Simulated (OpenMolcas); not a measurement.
**CH2GeN (SMILES N#[C][GeH2]), step by step**

We compute a series of 8 runs (UHF/def2-SVPD, CASSCF(5,5)/def2-SVPD, CASPT2(5,5)/def2-SVPD, CASPT2[IPEA 0](5,5)/def2-SVPD, SC-NEVPT2(5,5)/def2-SVPD, PC-NEVPT2(5,5)/def2-SVPD, MC-PDFT[tPBE](5,5)/def2-SVPD, MC-PDFT[ftPBE](5,5)/def2-SVPD) of CH2GeN. 

The results are computed with OpenMolcas 26.06.

**1. The system as given**

CH2GeN: 5 atoms, total charge 0, spin state doublet. SMILES: `N#[C][GeH2]`. The Ge3–H4 distance was set to 2.301 Å, away from the relaxed value. At this shape a bond of the SMILES string is far longer than usual.

Bond lengths: N1–C2 1.154 Å, C2–Ge3 1.912 Å, Ge3–H5 1.534 Å. Angles: N1–C2–Ge3 175.5°, C2–Ge3–H5 108.2°. A long bond or contact: Ge3–H4 2.301 Å.

**2. The energy at UHF/def2-SVPD (run 1)**

Input file step1.input:

```
>>> EXPORT MOLCAS_PRINT=2

&GATEWAY
 BasLib
 $CurrDir
 Coord
 5
 angstrom
 N        2.262210      -0.659595       1.271100
 C        1.509910      -0.166195       0.548300
 Ge       0.355610       0.611105      -0.762200
 H       -1.658900      -0.498000      -0.695900
 H        0.267210       2.118105      -0.491000
 Basis
 def2-SVPD
 Group
 NoSym

&SEWARD

&SCF
 UHF
 Spin
 2
 Scramble
 0.25
 PrOrbitals
 1
```

The basis set def2-SVPD is read from a file made from the Basis Set Exchange's data (not shown).

The run is started by

```sh
$ export MOLCAS_MEM=1860
$ pymolcas step1.input > step1.log
```

What it wrote (excerpt; [...] marks lines left out):

```text
--- Start Module: gateway ---
[...]
--- Stop Module: gateway /rc=_RC_ALL_IS_WELL_ ---
--- Start Module: seward ---
[...]
      Basis functions           94
--- Stop Module: seward /rc=_RC_ALL_IS_WELL_ ---
[...]
--- Start Module: scf ---
[...]
       Convergence after  46 Iterations
[...]
::    Total SCF energy                              -2168.3923923951
[...]
      Total spin, S                                     0.6920618785
[...]
      Total electronic charge=   47.000000
      Total            charge=   -0.000000
[...]
      Dipole Moment (debye):
      Origin of the operator (angstrom)=    0.7326    0.3490   -0.3253
                   X= -1.8538E+00               Y=  1.9300E+00               Z= -2.6129E+00           Total=  3.7402E+00
      Quadrupole Moment (debye*angstrom):
[...]
--- Stop Module: scf /rc=_RC_ALL_IS_WELL_ ---
[...]
```

It took 25 s on 1 thread of Intel Xeon Platinum 8259CL at 2.50GHz (Skylake/Cascade Lake), shared host; peak memory 0.52 GiB.

**3. The energy at CASSCF(5,5)/def2-SVPD (run 2)**

Input file step2.inp:

```
&gateway
 baslib = $CurrDir
 coord
 5
 angstrom
 N        2.262210      -0.659595       1.271100
 C        1.509910      -0.166195       0.548300
 Ge       0.355610       0.611105      -0.762200
 H       -1.658900      -0.498000      -0.695900
 H        0.267210       2.118105      -0.491000
 basis = def2-SVPD
 group = NoSym

&seward

&rasscf
 fileorb = $CurrDir/step1.UnaOrb
 spin = 2
 nactel = 5 0 0
 inactive = 21
 ras2 = 5
 orblisting = Nothing
 orbappear = Compact
```

The basis set def2-SVPD is read from a file made from the Basis Set Exchange's data (not shown).

The run is started by

```sh
$ export MOLCAS_MEM=1860
$ pymolcas step2.inp > step2.log
```

What it wrote (excerpt; [...] marks lines left out):

```text
--- Start Module: gateway ---
[...]
--- Stop Module: gateway /rc=_RC_ALL_IS_WELL_ ---
--- Start Module: seward ---
[...]
      Basis functions           94
--- Stop Module: seward /rc=_RC_ALL_IS_WELL_ ---
[...]
--- Start Module: rasscf ---
[...]
      Number of active orbitals                  5
[...]
      Spin quantum number                      0.5
[...]
      Active orbitals                            5
[...]
      Number of CSFs                            75
[...]
      Number of root(s) required                 1
[...]
      Convergence after 31 iterations
[...]
      printout of CI-coefficients larger than  0.05 for root  1
      energy=   -2168.453118
      conf/sym  11111     Coeff  Weight
             1  22u00  -0.94797 0.89864
             6  2udu0   0.07054 0.00498
            10  202u0  -0.10698 0.01145
            22  2u020   0.08991 0.00808
            30  20u20  -0.19198 0.03686
            40  02uud   0.06379 0.00407
[...]
      Natural orbitals and occupation numbers for root  1
      sym 1:   1.934974   1.877877   1.004168   0.122256   0.060724
      ************************************************************************************************************************
      *                                                    Final results                                                     *
[...]
::    RASSCF root number  1 Total energy:  -2168.45311766
[...]
      Total electronic charge=   47.000000
      Total            charge=   -0.000000
[...]
      Dipole Moment (debye):
      Origin of the operator (angstrom)=    0.7326    0.3490   -0.3253
                   X= -1.6834E+00               Y=  1.9671E+00               Z= -2.3104E+00           Total=  3.4701E+00
      Quadrupole Moment (debye*angstrom):
[...]
--- Stop Module: rasscf /rc=_RC_ALL_IS_WELL_ ---
[...]
```

It took 23 s on 1 thread of Intel Xeon Platinum 8259CL at 2.50GHz (Skylake/Cascade Lake), shared host; peak memory 0.52 GiB.

Runs 3 to 4 aren't shown in full; the table further down has their settings and results.

**4. A single-point energy at SC-NEVPT2(5,5)/def2-SVPD (run 5)**

Input file step5.input:

```
&GATEWAY
BasLib = $CurrDir
Coord
5
angstrom
N        2.262210      -0.659595       1.271100
C        1.509910      -0.166195       0.548300
Ge       0.355610       0.611105      -0.762200
H       -1.658900      -0.498000      -0.695900
H        0.267210       2.118105      -0.491000
Basis = def2-SVPD
Group = NoSym
&SEWARD
&RASSCF
FileOrb = $CurrDir/step2.RasOrb
Spin = 2
Nactel = 5 0 0
Inactive = 21
Ras2 = 5
OrbListing = Nothing
OrbAppear = Compact
&CASPT2
SC-NEVPT2
Frozen = 11
```

The basis set def2-SVPD is read from a file made from the Basis Set Exchange's data (not shown).

The run is started by

```sh
$ export MOLCAS_MEM=1860
$ pymolcas step5.input > step5.log
```

What it wrote (excerpt; [...] marks lines left out):

```text
--- Start Module: gateway ---
[...]
--- Stop Module: gateway /rc=_RC_ALL_IS_WELL_ ---
[...]
      Basis functions           94
[...]
--- Start Module: rasscf ---
[...]
      Number of active orbitals                  5
[...]
      Spin quantum number                      0.5
[...]
      Active orbitals                            5
[...]
      Number of CSFs                            75
[...]
      Number of root(s) required                 1
[...]
      Convergence after  4 iterations
[...]
      printout of CI-coefficients larger than  0.05 for root  1
      energy=   -2168.453118
      conf/sym  11111     Coeff  Weight
             1  22u00  -0.94797 0.89864
             6  2udu0   0.07054 0.00498
            10  202u0  -0.10699 0.01145
            22  2u020   0.08991 0.00808
            30  20u20  -0.19198 0.03686
            40  02uud   0.06379 0.00407
[...]
      Natural orbitals and occupation numbers for root  1
      sym 1:   1.934974   1.877876   1.004169   0.122257   0.060724
      ************************************************************************************************************************
      *                                                    Final results                                                     *
[...]
::    RASSCF root number  1 Total energy:  -2168.45311766
[...]
      Total electronic charge=   47.000000
      Total            charge=   -0.000000
[...]
      Dipole Moment (debye):
      Origin of the operator (angstrom)=    0.7326    0.3490   -0.3253
                   X= -1.6835E+00               Y=  1.9671E+00               Z= -2.3104E+00           Total=  3.4701E+00
      Quadrupole Moment (debye*angstrom):
[...]
--- Stop Module: rasscf /rc=_RC_ALL_IS_WELL_ ---
[...]
--- Start Module: caspt2 ---
[...]
 ###    WARNING: User changed nr of frozen orbitals.                         ###
 ###############################################################################
[...]
      E2 (Variational):          -0.4591318054
[...]
      E2 (Variational):          -0.4583914463
      Total energy:           -2168.9115091076
[...]
      Reference weight:           0.86897
[...]
::    SC-NEVPT2 Root  1     Total energy:  -2168.91150911
[...]
--- Stop Module: caspt2 /rc=_RC_ALL_IS_WELL_ ---
[...]
```

It took 11 s on 1 thread of Intel Xeon Platinum 8259CL at 2.50GHz (Skylake/Cascade Lake), shared host; peak memory 0.52 GiB.

Runs 6 to 7 aren't shown in full; the table further down has their settings and results.

**5. A single-point energy at MC-PDFT[ftPBE](5,5)/def2-SVPD (run 8)**

Input file step8.inp:

```
* CH2GeN MC-PDFT
&GATEWAY
BasLib=$CurrDir
Coord
5
angstrom
N        2.262210      -0.659595       1.271100
C        1.509910      -0.166195       0.548300
Ge       0.355610       0.611105      -0.762200
H       -1.658900      -0.498000      -0.695900
H        0.267210       2.118105      -0.491000
Basis=def2-SVPD
Group=NoSym
&SEWARD
&RASSCF
FileOrb=$CurrDir/step2.RasOrb
Spin=2
Nactel=5 0 0
Inactive=21
Ras2=5
OrbListing=Nothing
OrbAppear=Compact
&MCPDFT
KSDFT=FT:PBE
```

The basis set def2-SVPD is read from a file made from the Basis Set Exchange's data (not shown).

The run is started by

```sh
$ export MOLCAS_MEM=1860
$ pymolcas step8.inp > step8.log
```

What it wrote (excerpt; [...] marks lines left out):

```text
--- Start Module: gateway ---
[...]
--- Stop Module: gateway /rc=_RC_ALL_IS_WELL_ ---
[...]
      Basis functions           94
[...]
--- Start Module: rasscf ---
[...]
      Number of active orbitals                  5
[...]
      Spin quantum number                      0.5
[...]
      Active orbitals                            5
[...]
      Number of CSFs                            75
[...]
      Number of root(s) required                 1
[...]
      Convergence after  4 iterations
[...]
      printout of CI-coefficients larger than  0.05 for root  1
      energy=   -2168.453118
      conf/sym  11111     Coeff  Weight
             1  22u00  -0.94797 0.89864
             6  2udu0   0.07054 0.00498
            10  202u0  -0.10699 0.01145
            22  2u020   0.08991 0.00808
            30  20u20  -0.19198 0.03686
            40  02uud   0.06379 0.00407
[...]
      Natural orbitals and occupation numbers for root  1
      sym 1:   1.934974   1.877876   1.004169   0.122257   0.060724
      ************************************************************************************************************************
      *                                                    Final results                                                     *
[...]
::    RASSCF root number  1 Total energy:  -2168.45311766
[...]
      Total electronic charge=   47.000000
      Total            charge=   -0.000000
[...]
      Dipole Moment (debye):
      Origin of the operator (angstrom)=    0.7326    0.3490   -0.3253
                   X= -1.6835E+00               Y=  1.9671E+00               Z= -2.3104E+00           Total=  3.4701E+00
      Quadrupole Moment (debye*angstrom):
[...]
--- Stop Module: rasscf /rc=_RC_ALL_IS_WELL_ ---
[...]
--- Start Module: mcpdft ---
[...]
 ###    WARNING: Deprecation warning: KSDF should be replaced                ###
 ###    with FUNC keyword                                                    ###
 ###############################################################################
[...]
::    MCPDFT root number  1 Total energy:  -2170.43852564
--- Stop Module: mcpdft /rc=_RC_ALL_IS_WELL_ ---
[...]
```

Run time: 11 s. Hardware: 1 thread of Intel Xeon Platinum 8259CL at 2.50GHz (Skylake/Cascade Lake), shared host; peak memory 0.52 GiB.

**6. Overview of the runs**

| run | level | scramble | active rule | energy (Eh) | dipole moment (D) of the reference | wall time |
| --- | --- | --- | --- | --- | --- | --- |
| 1 | UHF/def2-SVPD | 0.25 | – | -2168.392392 | 3.74 | 25 s |
| 2 | CASSCF(5,5)/def2-SVPD | – | uhf natural orbitals | -2168.453118 | 3.47 | 23 s |
| 3 | CASPT2(5,5)/def2-SVPD | – | uhf natural orbitals | -2168.911119 | 3.47 | 12 s |
| 4 | CASPT2[IPEA 0](5,5)/def2-SVPD | – | uhf natural orbitals | -2168.915773 | 3.47 | 12 s |
| 5 | SC-NEVPT2(5,5)/def2-SVPD | – | uhf natural orbitals | -2168.911509 | 3.47 | 11 s |
| 6 | PC-NEVPT2(5,5)/def2-SVPD | – | uhf natural orbitals | -2168.912249 | 3.47 | 11 s |
| 7 | MC-PDFT[tPBE](5,5)/def2-SVPD | – | uhf natural orbitals | -2170.134570 | 3.47 | 11 s |
| 8 | MC-PDFT[ftPBE](5,5)/def2-SVPD | – | uhf natural orbitals | -2170.438526 | 3.47 | 11 s |

**7. What came out**

| quantity | value |
| --- | --- |
| run 8, MC-PDFT[ftPBE](5,5)/def2-SVPD: total energy | -2170.43853 Eh |
| run 8, MC-PDFT[ftPBE](5,5)/def2-SVPD: dipole moment (CASSCF density) | 3.47 D |

In words: Below the UHF energy at the same shape and in the same basis (def2-SVPD): CASSCF(5,5) -60.7 mEh; CASPT2(5,5) -518.7 mEh; CASPT2[IPEA 0](5,5) -523.4 mEh; SC-NEVPT2(5,5) -519.1 mEh; PC-NEVPT2(5,5) -519.9 mEh. Active-space methods hold only the correlation inside their space unless a perturbation or CI step follows. Spin contamination of the reference: run 1 ⟨S²⟩ = 1.17. All runs together took 1.9 min, the longest 25 s.
